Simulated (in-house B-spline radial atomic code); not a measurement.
# Fm²⁺: excited configurations, part 2 of 2

Aim: the energies of several excited configurations of Fm²⁺ above a reference configuration, each from its own self-consistent run.

Calculated with an in-house B-spline radial atomic code; scalar-relativistic (X2C) CAM-B3LYP, spin-polarised. Aim: the energies of several excited configurations of Fm²⁺ above a reference configuration, each from its own self-consistent run. The steps go on from the part before.

**6. Configuration [Xe] 4f13 5d10 5f12 6s2 6p6 7s1**

Input settings:

```ini
Z = 100
electrons = 98.0
configuration = [Xe] 4f13 5d10 5f12 6s2 6p6 7s1
hamiltonian = x2c
method = camb3lyp
spin_polarised = True
nucleus = fermi
rms_radius = 5.885171946257791
mass_number = 257
atomic_mass = 257.095105419
speed_of_light = 137.035999084
exact_exchange = averaged over the configuration
```

Main fields:

```text
{
  "status": "converged",
  "scf [iteration, energy, orbital gradient]": [
    [1, -34716.3416696, 2.04],
    [2, -34718.6467897, 0.387],
    [3, -34722.7445403, 0.0937],
    [4, -34722.834115, 0.031],
    [5, -34722.8410025, 0.00962],
    [6, -34722.8421056, 0.00718],
    [7, -34722.8438812, 0.000915],
    [8, -34722.8438883, 0.000149],
    [9, -34722.8438891, 1.61e-05],
    [10, -34722.8438891, 1.58e-06],
    [11, -34722.8438891, 3.44e-07]
  ],
  "energy [hartree]": {"total": -34722.8438891, "kinetic": 44770.0106756, "nuclear": -91648.7704959, "coulomb": 12725.2893731, "exact_exchange": -113.596136272, "xc": -455.777305616},
  "orbitals [hartree, bohr; first row names the columns]": [
    ["name", "occ", "eps", "<r>"],
    ["1s up", 1.0, -5221.8442, 0.011005],
    ["1s down", 1.0, -5221.8432, 0.011005],
    ["2s up", 1.0, -1011.3788, 0.049187],
    ["2s down", 1.0, -1011.3753, 0.049186],
    ["2p up", 3.0, -822.46167, 0.047116],
    ["2p down", 3.0, -822.45832, 0.047115],
    ["3s up", 1.0, -264.22787, 0.12932],
    ["3s down", 1.0, -264.15713, 0.12931],
    ["3p up", 3.0, -212.45342, 0.13487],
    ["3p down", 3.0, -212.37438, 0.13484],
    ["3d up", 5.0, -169.34197, 0.12454],
    ["3d down", 5.0, -169.27034, 0.12451],
    ["4s up", 1.0, -72.050934, 0.27854],
    ["4s down", 1.0, -71.952839, 0.27859],
    ["4p up", 3.0, -54.978589, 0.3017],
    ["4p down", 3.0, -54.886029, 0.30177],
    ["4d up", 5.0, -38.67761, 0.3132],
    ["4d down", 5.0, -38.577726, 0.31332],
    ["5s up", 1.0, -17.43801, 0.56423],
    ["5s down", 1.0, -17.371168, 0.56412],
    ["5p up", 3.0, -11.8549, 0.63506],
    ["5p down", 3.0, -11.783398, 0.63487],
    ["4f up", 7.0, -22.839871, 0.30218],
    ["4f down", 6.0, -22.740277, 0.3022],
    ["5d up", 5.0, -6.2227363, 0.73491],
    ["5d down", 5.0, -6.1406342, 0.73491],
    ["5f up", 7.0, -1.1687884, 1.0278],
    ["5f down", 5.0, -1.109336, 1.0381],
    ["6s up", 1.0, -3.1507829, 1.2377],
    ["6s down", 1.0, -3.1007587, 1.2436],
    ["6p up", 3.0, -1.7886116, 1.5432],
    ["6p down", 3.0, -1.7519116, 1.5468],
    ["7s up", 1.0, -0.72937617, 3.1017]
  ],
  "sum_r [bohr^k]": {"-1": 975.8322, "1": 51.67003, "2": 58.98815},
  "energy_minus_base [hartree]": 21.2171007
}
```

It took 3.8 s on 1 thread, shared host.

**7. [Rn] 5f11 7p1**

The settings differ from step 6 so:

```diff
@@ -2,3 +2,3 @@
 electrons = 98.0
-configuration = [Xe] 4f13 5d10 5f12 6s2 6p6 7s1
+configuration = [Rn] 5f11 7p1
 hamiltonian = x2c
```

Main fields:

```text
{
  "status": "converged",
  "scf [iteration, energy, orbital gradient]": [
    [1, -34738.1953309, 2.04],
    [2, -34741.5618388, 0.29],
    [3, -34743.5914963, 0.0905],
    [4, -34743.6686635, 0.0305],
    [5, -34743.6745097, 0.00788],
    [6, -34743.6756638, 0.00429],
    [7, -34743.6761959, 0.00155],
    [8, -34743.6762764, 0.000115],
    [9, -34743.6762768, 5.61e-06],
    [10, -34743.6762768, 1.47e-06],
    [11, -34743.6762768, 2.05e-07]
  ],
  "energy [hartree]": {"total": -34743.6762768, "kinetic": 44787.1325997, "nuclear": -91741.7088541, "coulomb": 12782.0145837, "exact_exchange": -114.166547975, "xc": -456.948058056},
  "orbitals [hartree, bohr; first row names the columns]": [
    ["name", "occ", "eps", "<r>"],
    ["1s up", 1.0, -5220.8884, 0.011005],
    ["1s down", 1.0, -5220.8882, 0.011005],
    ["2s up", 1.0, -1010.3536, 0.049185],
    ["2s down", 1.0, -1010.3528, 0.049185],
    ["2p up", 3.0, -821.44019, 0.047113],
    ["2p down", 3.0, -821.43925, 0.047113],
    ["3s up", 1.0, -263.10718, 0.12933],
    ["3s down", 1.0, -263.08774, 0.12932],
    ["3p up", 3.0, -211.33539, 0.13487],
    ["3p down", 3.0, -211.31412, 0.13487],
    ["3d up", 5.0, -168.22678, 0.12455],
    ["3d down", 5.0, -168.20763, 0.12454],
    ["4s up", 1.0, -71.17492, 0.27919],
    ["4s down", 1.0, -71.162559, 0.2792],
    ["4p up", 3.0, -54.170273, 0.3027],
    ["4p down", 3.0, -54.159645, 0.3027],
    ["4d up", 5.0, -37.901217, 0.31479],
    ["4d down", 5.0, -37.889188, 0.31476],
    ["5s up", 1.0, -17.199925, 0.56852],
    ["5s down", 1.0, -17.139231, 0.56783],
    ["5p up", 3.0, -11.697909, 0.64084],
    ["5p down", 3.0, -11.619696, 0.63995],
    ["4f up", 7.0, -22.009444, 0.30485],
    ["4f down", 7.0, -21.987283, 0.30488],
    ["5d up", 5.0, -6.1388419, 0.74439],
    ["5d down", 5.0, -6.0378438, 0.74334],
    ["6s up", 1.0, -3.1988318, 1.2455],
    ["6s down", 1.0, -3.1316315, 1.2522],
    ["6p up", 3.0, -1.8442643, 1.5412],
    ["6p down", 3.0, -1.7969889, 1.5559],
    ["5f up", 7.0, -1.174452, 1.0568],
    ["5f down", 4.0, -1.0998189, 1.0704],
    ["7p up", 1.0, -0.51672342, 4.0058]
  ],
  "sum_r [bohr^k]": {"-1": 976.7545, "1": 52.39861, "2": 66.09367},
  "energy_minus_base [hartree]": 0.38471299
}
```

Run time: 4.2 s. Hardware: 1 thread, shared host.

**8. [Xe] 4f13 5d10 5f12 6s2 6p6 6d1**

The settings differ from step 7 so:

```diff
@@ -2,3 +2,3 @@
 electrons = 98.0
-configuration = [Rn] 5f11 7p1
+configuration = [Xe] 4f13 5d10 5f12 6s2 6p6 6d1
 hamiltonian = x2c
```

Main fields:

```text
{
  "status": "converged",
  "scf [iteration, energy, orbital gradient]": [
    [1, -34716.2182667, 2.04],
    [2, -34718.1697157, 0.396],
    [3, -34722.6561926, 0.0953],
    [4, -34722.7620913, 0.0305],
    [5, -34722.7672057, 0.0125],
    [6, -34722.7680648, 0.011],
    [7, -34722.7724429, 0.00133],
    [8, -34722.7724909, 0.000158],
    [9, -34722.7724917, 7.3e-06],
    [10, -34722.7724917, 1.82e-06],
    [11, -34722.7724917, 2.17e-07]
  ],
  "energy [hartree]": {"total": -34722.7724917, "kinetic": 44769.4654962, "nuclear": -91654.0467458, "coulomb": 12731.1852388, "exact_exchange": -113.533692938, "xc": -455.842787958},
  "orbitals [hartree, bohr; first row names the columns]": [
    ["name", "occ", "eps", "<r>"],
    ["1s up", 1.0, -5221.7856, 0.011005],
    ["1s down", 1.0, -5221.7857, 0.011005],
    ["2s up", 1.0, -1011.3173, 0.049187],
    ["2s down", 1.0, -1011.3136, 0.049186],
    ["2p up", 3.0, -822.40023, 0.047116],
    ["2p down", 3.0, -822.39651, 0.047115],
    ["3s up", 1.0, -264.16691, 0.12932],
    ["3s down", 1.0, -264.09666, 0.12931],
    ["3p up", 3.0, -212.39271, 0.13487],
    ["3p down", 3.0, -212.3139, 0.13484],
    ["3d up", 5.0, -169.2812, 0.12454],
    ["3d down", 5.0, -169.20946, 0.12451],
    ["4s up", 1.0, -71.990126, 0.27854],
    ["4s down", 1.0, -71.892341, 0.27859],
    ["4p up", 3.0, -54.918001, 0.3017],
    ["4p down", 3.0, -54.825508, 0.30177],
    ["4d up", 5.0, -38.617162, 0.3132],
    ["4d down", 5.0, -38.517125, 0.31332],
    ["5s up", 1.0, -17.376758, 0.56423],
    ["5s down", 1.0, -17.3101, 0.56412],
    ["5p up", 3.0, -11.793683, 0.63497],
    ["5p down", 3.0, -11.72214, 0.63484],
    ["4f up", 7.0, -22.779386, 0.30218],
    ["4f down", 6.0, -22.679839, 0.30219],
    ["5d up", 5.0, -6.1605697, 0.73475],
    ["5d down", 5.0, -6.0786955, 0.73475],
    ["5f up", 7.0, -1.1075738, 1.0327],
    ["5f down", 5.0, -1.0456641, 1.0403],
    ["6s up", 1.0, -3.0876173, 1.2418],
    ["6s down", 1.0, -3.0337527, 1.2443],
    ["6p up", 3.0, -1.7367029, 1.5488],
    ["6p down", 3.0, -1.6876709, 1.5539],
    ["6d up", 1.0, -0.63911608, 2.4965]
  ],
  "sum_r [bohr^k]": {"-1": 975.8829, "1": 51.15084, "2": 55.79784},
  "energy_minus_base [hartree]": 21.2884981
}
```

Run time: 4.4 s. Hardware: 1 thread, shared host.

Radial density 4πr²n(r) and radial functions P(r) = rR(r):

| r (bohr) | 4πr²n | 4f down | 5f down | 6d up |
| --- | --- | --- | --- | --- |
| 0.00155 | 87.18 | 0.0000 | 0.0000 | 0.0000 |
| 0.00244 | 120.9 | 0.0000 | 0.0000 | 0.0001 |
| 0.00384 | 151.5 | 0.0000 | 0.0000 | 0.0004 |
| 0.00605 | 163.4 | 0.0001 | 0.0000 | 0.0013 |
| 0.00954 | 146.7 | 0.0006 | 0.0002 | 0.0041 |
| 0.0150 | 128.5 | 0.0028 | 0.0011 | 0.0119 |
| 0.0237 | 162.7 | 0.0131 | 0.0050 | 0.0322 |
| 0.0373 | 202.3 | 0.0556 | 0.0214 | 0.0738 |
| 0.0588 | 162.0 | 0.2055 | 0.0785 | 0.1294 |
| 0.0926 | 189.5 | 0.6107 | 0.2288 | 0.1297 |
| 0.146 | 151.3 | 1.3348 | 0.4719 | -0.0260 |
| 0.230 | 140.5 | 1.9049 | 0.5406 | -0.1955 |
| 0.362 | 88.23 | 1.5457 | 0.0188 | 0.0043 |
| 0.571 | 53.31 | 0.5894 | -0.8193 | 0.2995 |
| 0.900 | 32.06 | 0.0797 | -1.0421 | -0.0065 |
| 1.42 | 13.17 | 0.0019 | -0.6443 | -0.5436 |
| 2.23 | 2.847 | -0.0003 | -0.2440 | -0.6804 |
| 3.52 | 0.2625 | -0.0001 | -0.0531 | -0.4186 |
| 5.55 | 0.01280 | 0.0000 | -0.0047 | -0.1116 |
| 8.74 | 6.814e-05 | 0.0000 | -0.0001 | -0.0082 |

Clear maxima of the radial density (full grid of the record): 0.0060, 0.037, 0.12, 0.23 bohr.

**9. All configurations in order**

This closing draws on all 2 parts.

| net move | configuration | 2|M_S|+1 | energy above the reference (eV) | largest <r> (bohr) |
| --- | --- | --- | --- | --- |
| 5f → 7p | [Rn] 5f11 7p1 | 5 | 10.469 | 4.01 |
| 5d → 7d | [Xe] 4f14 5d9 5f12 6s2 6p6 7d1 | 5 | 150.21 | 5.89 |
| 4f → 7s | [Xe] 4f13 5d10 5f12 6s2 6p6 7s1 | 5 | 577.35 | 3.10 |
| 4f → 6d | [Xe] 4f13 5d10 5f12 6s2 6p6 6d1 | 5 | 579.29 | 2.50 |
| 4f → 7p | [Xe] 4f13 5d10 5f12 6s2 6p6 7p1 | 5 | 583.55 | 4.00 |
| 4f → 6f | [Xe] 4f13 5d10 5f12 6s2 6p6 6f1 | 5 | 590.68 | 5.73 |

What this shows: The lowest of them is 5f → 7p at 10.469 eV and the highest 4f → 6f at 590.68 eV. 5 of them lie more than 60 % above minus the reference's highest level (22.378 eV), in the range where a state can decay by emitting an electron. Two partly filled shells share a symmetry and can mix in the average, which may lower the energy, for: 4f → 7s; 4f → 6d; 4f → 7p; 4f → 6f. The reference has 2|M_S|+1 = 3; 6 of the configurations differ from it in spin. These are spherical averages at the typed spins, not spectroscopic levels.
